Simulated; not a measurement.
# Zr3Cu: one candidate structure, part 2 of 2

Aim: relax Zr3Cu from this start, TiAl3 (D0_22) type (I4/mmm, No. 139), and see where it ends.

DFT PBE, scalar-relativistic, plane waves, PAW. Earlier steps stand in the parts before.

## Step 3: The relaxation

File input.yaml:

```yaml
crystal:
  lattice:
    - [-2.0799357447, 2.0799357447, 4.646090235]
    - [2.0799357447, -2.0799357447, 4.646090235]
    - [2.0799357447, 2.0799357447, -4.646090235]
  atoms:
    - { symbol: Zr, position: [0.5, 0.5, 0.0] }
    - { symbol: Zr, position: [0.25, 0.75, 0.5] }
    - { symbol: Zr, position: [0.75, 0.25, 0.5] }
    - { symbol: Cu, position: [0.0, 0.0, 0.0] }
basis:
  ecutwfc: 420
kpoints:
  mp_grid: { grid: [16, 16, 16] }
hamiltonian:
  xc: pbe
scf:
  occupations: { method: gaussian, width: 0.1 }
output:
  forces: true
  stress: true
  eigenvalues: true
  write_density: true
  write_potential: true
  elf: true
  volumetric_format: npy
relax:
  adjacent_minimum: "off"
  f_tol: 0.01
  max_steps: 80
  cell: { stress_tol: 0.05 }
```

Run with:

```
> dft run input.yaml --threads 1 --pin off --max-ram 2560MiB --backend cpu --events-out ev --progress --plain --runs-dir out
```

Standard output:

```text
Warning: RAYON_NUM_THREADS=1 ignored (pool sized by the plan → 1); use --threads N
Engine: dft, x86_64-unknown-linux-gnu
Pseudopotentials: kind: paw
Pseudopotential: Zr, paw, valence charge 12, recommended cutoff 420 eV (normal), Zr.paw
Pseudopotential: Cu, paw, valence charge 19, recommended cutoff 420 eV (normal), Cu.paw
Functional definition: PBE
  parameter kappa = 0.804
  parameter beta = 0.06672455060314922
  exchange = pbe_x(kappa = kappa, mu = beta*pi^2/3)
  correlation = pbe_c(beta = beta)
Crystal: 4 atoms, lattice volume = 80.398 Å³
Basis set: ecut = 420 eV, 1555 PW (Γ), exchange–correlation on 80×80×80 points (8 copies of the dense FFT grid, shifted against one another)
Bands: 33, of which v1, the nominal top of the filled ones, is band 28 counted from 1 (27 counted from 0)
Symmetry: 16 space group operations
Space group: I4/mmm (ITA 139), of the structure as read, at distance tolerance 4.3e-5 Å
k-points: 349 of 4096
Non-local potential: Zr, projectors of the file, l = 0: 3, l = 1: 2, l = 2: 2, l = 3: 2
Non-local potential: Cu, projectors of the file, l = 0: 3, l = 1: 2, l = 2: 3, l = 3: 1
PAW form: soft (Blöchl's): semilocal exchange-correlation on the pseudo side does not see the compensation charge
PAW one-centre angular grid: Zr, 590 points (default); XC on 64 Gauss nodes
PAW one-centre angular grid: Cu, 590 points (default); XC on 64 Gauss nodes
Initial density: superposition of atomic densities (neutral atoms: chi_scale 0, normalization atom), corrected by the library's trained network
Initial wavefunctions: pseudopotential atomic-orbital guess
Functional: x = pbe(κ = 0.804, μ = 0.2195149727645171), c = pbe(β = 0.06672455060314922)
SCF iter   1: F=—  HF=-19176.558733 eV  |F-HF|=—  |Δ(HF+E_count)|=         —  Δρ=3.53e-3  dr2=1.16e-2  ethr=1.77e-3  ⟨swp⟩=4.0  Hψ=36517  notcnv=0
preconditioner: auto → Kerker (q_TF=auto, 2.561 Å⁻¹)  [metal: Δε(μ)=0.001 eV  Ē_g=3.619 eV  σ=0.100 eV  W_gap=0.01  n_scr=30 (ndim 8)  ℏωp=19.9 eV  f_vac=0.000  D(μ)=4.51/eV (n_scr^D=36)]
SCF iter   2: F=—  HF=-19176.559273 eV  |F-HF|=—  |Δ(HF+E_count)|=   5.40e-4  Δρ=2.23e-3  dr2=4.29e-3  ethr=2.11e-5  ⟨swp⟩=2.0  Hψ=19654  notcnv=0
SCF iter   3: F=—  HF=-19176.559081 eV  |F-HF|=—  |Δ(HF+E_count)|=   1.93e-4  Δρ=3.78e-4  dr2=1.27e-4  ethr=7.80e-6  ⟨swp⟩=2.0  Hψ=13755  notcnv=0
SCF iter   4: F=—  HF=-19176.559073 eV  |F-HF|=—  |Δ(HF+E_count)|=   7.52e-6  Δρ=3.62e-4  dr2=6.33e-5  ethr=2.31e-7  ⟨swp⟩=2.0  Hψ=17770  notcnv=0
SCF iter   5: F=—  HF=-19176.559065 eV  |F-HF|=—  |Δ(HF+E_count)|=   8.59e-6  Δρ=5.08e-5  dr2=2.02e-6  ethr=1.15e-7  ⟨swp⟩=2.0  Hψ=13867  notcnv=0
SCF iter   6: F=—  HF=-19176.559065 eV  |F-HF|=—  |Δ(HF+E_count)|=   3.12e-8  Δρ=2.20e-5  dr2=3.05e-7  ethr=3.68e-9  ⟨swp⟩=2.0  Hψ=15381  notcnv=0
SCF iter   7: F=-19176.559065 eV  HF=-19176.559065 eV  |F-HF|=2.55e-9  |Δ(HF+E_count)|=   6.79e-9  Δρ=3.79e-6  dr2=9.94e-9  ethr=1.82e-10  ⟨swp⟩=9.1  Hψ=70604  notcnv=0
SCF 1 converged in 7 iterations: F = -19176.559065 eV  dr2 = 9.94e-9
relax step   1: F+E_penalty+E_count = -19176.55906473 eV  Δ(F+E_penalty+E_count) = +0.000e0 eV  max|allowed force component| = 3.036e-18 eV/Å  Δτ_max = 0.0000 Å  P = +0.132 GPa  Ω = 80.398 Å³  (7 SCF iters, dr2 threshold 1.00e-7 eV, accepted)
Crystal: 4 atoms, lattice volume = 80.180 Å³
Basis set: ecut = 420 eV, 1535 PW (Γ), exchange–correlation on 80×80×80 points (8 copies of the dense FFT grid, shifted against one another)
Initial density: handed on by an earlier stage of this run
Initial wavefunctions: those handed on with the density
iter 1 solved again at ethr=9.15e-5 eV; its pass at ethr=3.10e-3 eV (dr2=5.03e-2 eV) is discarded
SCF iter   1: F=—  HF=-19176.603101 eV  |F-HF|=—  |Δ(HF+E_count)|=         —  Δρ=5.36e-3  dr2=5.09e-2  ethr=9.15e-5  ⟨swp⟩=1.8  Hψ=62164  notcnv=0
preconditioner: auto → Kerker (q_TF=auto, 2.562 Å⁻¹)  [metal: Δε(μ)=0.004 eV  Ē_g=3.618 eV  σ=0.100 eV  W_gap=0.02  n_scr=22 (ndim 8)  ℏωp=19.9 eV  f_vac=0.000  D(μ)=4.47/eV (n_scr^D=36)]
SCF iter   2: F=—  HF=-19176.598020 eV  |F-HF|=—  |Δ(HF+E_count)|=   5.08e-3  Δρ=2.71e-3  dr2=1.26e-2  ethr=9.15e-5  ⟨swp⟩=1.2  Hψ=11591  notcnv=0
SCF iter   3: F=—  HF=-19176.596527 eV  |F-HF|=—  |Δ(HF+E_count)|=   1.49e-3  Δρ=1.02e-3  dr2=5.52e-4  ethr=2.29e-5  ⟨swp⟩=2.0  Hψ=13438  notcnv=0
SCF iter   4: F=—  HF=-19176.596425 eV  |F-HF|=—  |Δ(HF+E_count)|=   1.02e-4  Δρ=2.88e-4  dr2=4.37e-5  ethr=1.00e-6  ⟨swp⟩=2.1  Hψ=17043  notcnv=0
SCF iter   5: F=—  HF=-19176.596429 eV  |F-HF|=—  |Δ(HF+E_count)|=   3.17e-6  Δρ=6.98e-5  dr2=3.69e-6  ethr=7.94e-8  ⟨swp⟩=2.0  Hψ=15673  notcnv=0
SCF iter   6: F=-19176.596428 eV  HF=-19176.596429 eV  |F-HF|=9.16e-8  |Δ(HF+E_count)|=   5.37e-8  Δρ=1.52e-5  dr2=2.04e-7  ethr=7.27e-10  ⟨swp⟩=11.1  Hψ=94114  notcnv=0
SCF 2 converged in 6 iterations: F = -19176.596428 eV  dr2 = 2.04e-7
relax step   2: F+E_penalty+E_count = -19176.59642846 eV  Δ(F+E_penalty+E_count) = -3.736e-2 eV  max|allowed force component| = 4.337e-18 eV/Å  Δτ_max = 0.0000 Å  P = +0.103 GPa  Ω = 80.180 Å³  energy of the carried Pulay correction = -6.322e-6 eV  (6 SCF iters, dr2 threshold 4.00e-7 eV, accepted)
Crystal: 4 atoms, lattice volume = 80.381 Å³
iter 1 solved again at ethr=2.00e-6 eV; its pass at ethr=3.10e-3 eV (dr2=1.10e-3 eV) is discarded
SCF iter   1: F=—  HF=-19176.596908 eV  |F-HF|=—  |Δ(HF+E_count)|=         —  Δρ=1.13e-3  dr2=1.10e-3  ethr=2.00e-6  ⟨swp⟩=2.0  Hψ=57037  notcnv=0
preconditioner: auto → Kerker (q_TF=auto, 2.561 Å⁻¹)  [metal: Δε(μ)=0.005 eV  Ē_g=3.620 eV  σ=0.100 eV  W_gap=0.03  n_scr=22 (ndim 8)  ℏωp=19.9 eV  f_vac=0.000  D(μ)=4.44/eV (n_scr^D=36)]
SCF iter   2: F=—  HF=-19176.596793 eV  |F-HF|=—  |Δ(HF+E_count)|=   1.15e-4  Δρ=2.54e-4  dr2=9.20e-5  ethr=2.00e-6  ⟨swp⟩=2.0  Hψ=13761  notcnv=0
SCF iter   3: F=—  HF=-19176.596766 eV  |F-HF|=—  |Δ(HF+E_count)|=   2.69e-5  Δρ=2.08e-4  dr2=5.45e-5  ethr=1.67e-7  ⟨swp⟩=2.0  Hψ=20674  notcnv=0
SCF iter   4: F=—  HF=-19176.596759 eV  |F-HF|=—  |Δ(HF+E_count)|=   6.69e-6  Δρ=4.45e-5  dr2=1.02e-6  ethr=9.90e-8  ⟨swp⟩=2.0  Hψ=14966  notcnv=0
iter 5 did not close the SCF: its close was put off for the readings that it lacked (scf_convergence_deferred on its scf_iter line)
SCF iter   5: F=-19176.596760 eV  HF=-19176.596760 eV  |F-HF|=7.30e-9  |Δ(HF+E_count)|=   5.18e-7  Δρ=7.65e-6  dr2=6.92e-8  ethr=1.85e-9  ⟨swp⟩=2.0  Hψ=21129  notcnv=0
SCF iter   6: F=-19176.596760 eV  HF=-19176.596760 eV  |F-HF|=1.72e-9  |Δ(HF+E_count)|=   8.31e-8  Δρ=2.31e-6  dr2=3.97e-9  ethr=1.26e-10  ⟨swp⟩=6.0  Hψ=78822  notcnv=0
SCF 3 converged in 6 iterations: F = -19176.596760 eV  dr2 = 3.97e-9
relax step   3: F+E_penalty+E_count = -19176.59675985 eV  Δ(F+E_penalty+E_count) = -3.314e-4 eV  max|allowed force component| = 6.072e-18 eV/Å  Δτ_max = 0.0000 Å  P = -0.121 GPa  Ω = 80.381 Å³  energy of the carried Pulay correction = -3.858e-5 eV  (6 SCF iters, dr2 threshold 3.22e-7 eV, accepted)
Crystal: 4 atoms, lattice volume = 80.278 Å³
iter 1 solved again at ethr=6.35e-7 eV; its pass at ethr=3.10e-3 eV (dr2=3.49e-4 eV) is discarded
SCF iter   1: F=—  HF=-19176.596864 eV  |F-HF|=—  |Δ(HF+E_count)|=         —  Δρ=6.62e-4  dr2=3.50e-4  ethr=6.35e-7  ⟨swp⟩=2.2  Hψ=50865  notcnv=0
preconditioner: auto → Kerker (q_TF=auto, 2.562 Å⁻¹)  [metal: Δε(μ)=0.003 eV  Ē_g=3.609 eV  σ=0.100 eV  W_gap=0.02  n_scr=22 (ndim 8)  ℏωp=19.9 eV  f_vac=0.000  D(μ)=4.43/eV (n_scr^D=36)]
SCF iter   2: F=—  HF=-19176.596832 eV  |F-HF|=—  |Δ(HF+E_count)|=   3.24e-5  Δρ=9.70e-5  dr2=2.21e-5  ethr=6.35e-7  ⟨swp⟩=2.0  Hψ=13301  notcnv=0
SCF iter   3: F=—  HF=-19176.596824 eV  |F-HF|=—  |Δ(HF+E_count)|=   7.73e-6  Δρ=9.75e-5  dr2=1.46e-5  ethr=4.01e-8  ⟨swp⟩=2.0  Hψ=14991  notcnv=0
SCF iter   4: F=—  HF=-19176.596822 eV  |F-HF|=—  |Δ(HF+E_count)|=   1.88e-6  Δρ=2.56e-5  dr2=3.32e-7  ethr=2.65e-8  ⟨swp⟩=2.0  Hψ=14170  notcnv=0
SCF iter   5: F=—  HF=-19176.596822 eV  |F-HF|=—  |Δ(HF+E_count)|=   1.24e-7  Δρ=9.85e-6  dr2=6.15e-8  ethr=6.03e-10  ⟨swp⟩=2.0  Hψ=20954  notcnv=0
SCF iter   6: F=-19176.596822 eV  HF=-19176.596822 eV  |F-HF|=6.91e-10  |Δ(HF+E_count)|=   3.97e-9  Δρ=8.45e-7  dr2=1.13e-9  ethr=8.73e-11  ⟨swp⟩=7.5  Hψ=68773  notcnv=0
SCF 4 converged in 6 iterations: F = -19176.596822 eV  dr2 = 1.13e-9
relax step   4: F+E_penalty+E_count = -19176.59682226 eV  Δ(F+E_penalty+E_count) = -6.241e-5 eV  max|allowed force component| = 1.995e-17 eV/Å  Δτ_max = 0.0000 Å  P = +0.004 GPa  Ω = 80.278 Å³  energy of the carried Pulay correction = -1.963e-5 eV  (6 SCF iters, dr2 threshold 4.80e-8 eV, accepted)
Initial wavefunctions: pseudopotential atomic-orbital guess (no wavefunctions were taken with the density)
iter 1 solved again at ethr=3.16e-8 eV; its pass at ethr=3.10e-3 eV (dr2=1.74e-5 eV) is discarded
SCF iter   1: F=—  HF=-19176.596710 eV  |F-HF|=—  |Δ(HF+E_count)|=         —  Δρ=2.55e-4  dr2=1.29e-6  ethr=3.16e-8  ⟨swp⟩=3.0  Hψ=70592  notcnv=0
preconditioner: auto → Kerker (q_TF=auto, 2.562 Å⁻¹)  [metal: Δε(μ)=0.004 eV  Ē_g=3.615 eV  σ=0.100 eV  W_gap=0.02  n_scr=22 (ndim 8)  ℏωp=19.9 eV  f_vac=0.000  D(μ)=4.43/eV (n_scr^D=36)]
SCF iter   2: F=—  HF=-19176.596827 eV  |F-HF|=—  |Δ(HF+E_count)|=   1.17e-4  Δρ=1.30e-4  dr2=4.32e-7  ethr=2.34e-9  ⟨swp⟩=1.0  Hψ=11517  notcnv=0
SCF iter   3: F=—  HF=-19176.596867 eV  |F-HF|=—  |Δ(HF+E_count)|=   4.03e-5  Δρ=1.55e-5  dr2=9.19e-8  ethr=7.86e-10  ⟨swp⟩=2.0  Hψ=13849  notcnv=0
SCF iter   4: F=—  HF=-19176.596867 eV  |F-HF|=—  |Δ(HF+E_count)|=   6.90e-8  Δρ=1.09e-6  dr2=4.39e-10  ethr=1.67e-10  ⟨swp⟩=2.0  Hψ=14398  notcnv=0
SCF iter   5: F=—  HF=-19176.596867 eV  |F-HF|=—  |Δ(HF+E_count)|=  3.17e-10  Δρ=1.01e-6  dr2=2.71e-10  ethr=1.00e-12  ⟨swp⟩=2.0  Hψ=21137  notcnv=0
SCF iter   6: F=-19176.596867 eV  HF=-19176.596867 eV  |F-HF|=0.00e0  |Δ(HF+E_count)|=   1.06e-9  Δρ=3.11e-7  dr2=3.96e-11  ethr=1.00e-12  ⟨swp⟩=4.0  Hψ=52051  notcnv=0
SCF 5 converged in 6 iterations: F = -19176.596867 eV  dr2 = 3.96e-11
relax step   5: F+E_penalty+E_count = -19176.59686693 eV  Δ(F+E_penalty+E_count) = -4.467e-5 eV  max|allowed force component| = 1.388e-17 eV/Å  Δτ_max = 0.0000 Å  P = +0.005 GPa  Ω = 80.278 Å³  stress off target by 5.65e-3 GPa  SCF on the basis re-selected at this cell (its energy is not comparable with the rows above)  (6 SCF iters)
basis re-selected at this cell: Δ(F+E_penalty+E_count) = -4.467e-5 eV, ΔP = +0.000 GPa vs the last step (what re-selecting the basis moved, of the pressure what is left beyond the Pulay correction that the steps carried, after the strain that the cell walked since its last selection, with what the two solves' SCF thresholds leave and, on support functions, any second-order correction that the steps lacked; it is no measure of the basis error at this ecutwfc). This SCF's stress stands 5.65e-3 GPa from its target on what of the cell is left free (relax.cell.stress_tol is 5.00e-2 GPa) and its largest allowed force component is 1.39e-17 eV/Å (relax.f_tol is 1.00e-2 eV/Å): within both
SCF converged after 6 iterations
Free energy (F): -19176.596867 eV
Harris-Foulkes:  -19176.596867 eV  (|F-HF|=0.00e0)
Internal energy: -19176.574713 eV  (E = F + TS)
E sigma→0 (E₀):  -19176.585790 eV
Entropy (-TS):   -0.022154 eV (-5.538 meV/atom)
Fermi energy:    14.364598 eV
--- Per-component energies (eV) ---
  E_band       = -667.480907
  E_kinetic    = 1299.991763
  E_local      = -6944.063965  (includes V_loc(G=0)·N_el)
  E_nonlocal   = 628.633525
  E_hartree    = 2862.526733
  E_xc         = -574.793208
  E_vxc        = -688.756175  (∫ρ·V_xc dr)
  E_paw        = -10522.556308  (= ΣΔE_a)
  E_vpaw       = -688.339357  (= ΣTr[D̂ρ^β])
  E_aug_tail   = 0.000374  (compensation charges beyond the density's cutoff)
  E_ewald      = -5926.313627
  E_smearing   = -0.022154  (= −TS)
  E_closure    = 0.000000  (closes the sum)
  Σ components = -19176.596867   (vs F -19176.596867, Δ=0.00e0)
--- Forces (eV/Å), atoms counted from 1 ---
  atom   1  Zr    -0.00000000     0.00000000     0.00000000
  atom   2  Zr    -0.00000000     0.00000000    -0.00000000
  atom   3  Zr     0.00000000     0.00000000     0.00000000
  atom   4  Cu     0.00000000     0.00000000     0.00000000
  max |Σ_I F_I| component: 1.39e-17 eV/Å
--- Stress (GPa, compression-positive) ---
        0.005655       0.000000      -0.000000
        0.000000       0.005655      -0.000000
       -0.000000       0.000000       0.002210
  P = ⅓ Tr σ = 0.0045 GPa (0.045 kbar)
--- Band table (eV; the first three rows and the last of 349) ---
  k-point 0: bands = ["-98.0659", "-55.4306", "-55.4306", "-55.4010", "-34.1239", "-33.9131", "-33.8193", "-12.5768", "-12.4091", "-12.4091", "-12.1439", "-12.1439", "-11.9258", "-11.6113", "-11.5543", "-11.5543", "8.3040", "10.9365", "11.3377", "11.4194", "11.7649", "11.7649", "12.0699", "12.7874", "13.3642", "13.7529", "13.7529", "15.0623", "15.0623", "15.1209", "16.8375", "17.2021", "17.3980"]
  k-point 1: bands = ["-98.0659", "-55.4307", "-55.4306", "-55.4010", "-34.1198", "-33.9132", "-33.8232", "-12.5822", "-12.4017", "-12.3769", "-12.1671", "-12.1463", "-11.9066", "-11.6143", "-11.5919", "-11.5517", "8.3937", "10.9915", "11.3662", "11.4429", "11.7525", "11.7677", "12.1543", "12.7771", "13.3523", "13.6861", "13.8100", "14.9962", "15.0354", "15.1206", "16.5512", "17.2749", "17.4169"]
  k-point 2: bands = ["-98.0659", "-55.4307", "-55.4307", "-55.4010", "-34.1081", "-33.9136", "-33.8343", "-12.5998", "-12.3774", "-12.2842", "-12.2200", "-12.1539", "-11.8645", "-11.6968", "-11.6241", "-11.5445", "8.6548", "11.1322", "11.4502", "11.5088", "11.7142", "11.7771", "12.3982", "12.6695", "13.2334", "13.7115", "13.9693", "14.8149", "14.9716", "15.1360", "15.9641", "17.3092", "17.4301"]
  k-point 348: bands = ["-98.0659", "-55.4306", "-55.4306", "-55.4010", "-34.0260", "-34.0127", "-33.8198", "-12.5561", "-12.5561", "-12.1561", "-12.0738", "-11.9437", "-11.9437", "-11.9083", "-11.5984", "-11.5984", "9.9452", "10.7814", "10.9799", "10.9802", "11.3317", "11.3317", "11.5470", "12.5287", "13.2827", "13.6575", "13.6575", "14.0454", "15.4156", "16.8472", "17.0574", "17.0574", "17.6973"]
--- Relaxed structure (4 steps of the walk, 4 accepted, 1 SCFs on fresh bases) ---
  F+E_penalty+E_count = -19176.59686693 eV   max|allowed force component| = 1.388e-17 eV/Å   (the final SCF, on the basis selected at the relaxed cell)
  cell:  # Å, volume = 80.2781 Å³
    - [-2.116651371227432, 2.116651371227432, 4.47959363213422]
    - [2.116651371227432, -2.116651371227432, 4.47959363213422]
    - [2.116651371227432, 2.116651371227432, -4.47959363213422]
  atoms:
    - { symbol: Zr, position: [0.5000000000000001, 0.5000000000000001, -2.673972723815601e-35] }
    - { symbol: Zr, position: [0.25000000000000006, 0.75, 0.5] }
    - { symbol: Zr, position: [0.75, 0.25000000000000006, 0.5] }
    - { symbol: Cu, position: [1.096408408964653e-36, -1.6638280185525456e-35, -1.5541871776560803e-35] }
```

Wall time 9.2 min (1 thread of an x86-64 CPU, shared host); peak memory 0.95 GiB.

Relaxation path:

| step | energy from step 1 (eV/cell) | largest force component (eV/Å) | pressure (GPa) | volume (Å³) |
| --- | --- | --- | --- | --- |
| 1 | 0.0000 | 0.0000 | 0.13 | 80.40 |
| 2 | -0.0374 | 0.0000 | 0.10 | 80.18 |
| 3 | -0.0377 | 0.0000 | -0.12 | 80.38 |
| 4 | -0.0378 | 0.0000 | 0.00 | 80.28 |
| 5 | -0.0378 | 0.0000 | 0.00 | 80.28 |

Step 1 is the start. Step 5 repeats the geometry before it on a plane-wave basis chosen anew for that cell, so its energy need not be comparable with the rows above.

Lengths and angles in the start's conventional setting:

|  | before | after | change |
| --- | --- | --- | --- |
| a (Å) | 4.160 | 4.233 | +1.8 % |
| b (Å) | 4.160 | 4.233 | +1.8 % |
| c (Å) | 9.292 | 8.959 | -3.6 % |
| volume (Å³/atom) | 20.10 | 20.07 | -0.1 % |
| shortest distance (Å) | 2.941 | 2.993 | +1.8 % |
| space group (0.01 Å) | I4/mmm | I4/mmm | same |

Forces and stress were held to the start's 16 operations: a distortion of lower symmetry was not tested.

Axes a, b and c in the maps are those of this run's conventional cell (a, b, c = 4.233, 4.233, 8.959 Å).

Density in a lattice plane of the grid's cell (edges 4.23 and 8.96 Å, at 0.000 of the third edge), which holds Zr and Cu.

Ten even steps from '0' (0.12 e/Å³) to '9' (69.88 e/Å³):
```
100000000000
000000000000
000000000000
000000000000
000000000000
000000000000
000000000000
000000000000
000000000000
000000000000
000000000000
000000000000
000000000000
000000000000
000000000000
000000000000
000000000000
000000000000
100000000000
930000000003
```
Columns run along the first of these edges and rows up along the second, over one cell in 12 and 20 even steps from the bottom left corner. Atoms in the plane (fractional): Zr at (0.00, 0.50), Zr at (0.50, 0.25), Zr at (0.50, 0.75), Cu at (0.00, 0.00).

ELF in the same plane.

Ten even steps from '0' (0.04) to '9' (0.93):
```
421234343212
112221112221
222114541122
431168786113
651275057215
653168786135
222114541122
542111111124
786113331168
057213531275
786113331168
542111111124
222114541122
653168786135
651275057215
431168786113
222114541122
112221112221
421234343212
962134543126
```
Columns run along the first of these edges and rows up along the second, over one cell in 12 and 20 even steps from the bottom left corner. Atoms in the plane (fractional): Zr at (0.00, 0.50), Zr at (0.50, 0.25), Zr at (0.50, 0.75), Cu at (0.00, 0.00).

Both are smooth fields of the valence electrons: close to the nuclei they are not physical.

Maxima of ELF outside the ion cores: 0.65 between the atoms, 2.0 Å from Zr.

## Step 4: Results

What follows sums up all 2 parts. Changes of volume or cell count from the first structure of part 1.

Formation energies count from the elements, computed with the same settings in runs not shown here.

| quantity | value |
| --- | --- |
| cell (conventional) | a = 4.233 Å, b = 4.233 Å, c = 8.959 Å, α = 90.00°, β = 90.00°, γ = 90.00° |
| space group | I4/mmm (No. 139) |
| volume | 20.07 Å³/atom |
| gap on the mesh | none (metal) |
| formation energy from the elements | +0.024 eV/atom |

**Reading.** The space group stayed I4/mmm, and from the first guess the volume went from 20.10 to 20.07 Å³/atom. The formation energy of +0.02 eV/atom is positive, so the elements lie lower than this structure; another structure of the compound can lie lower.
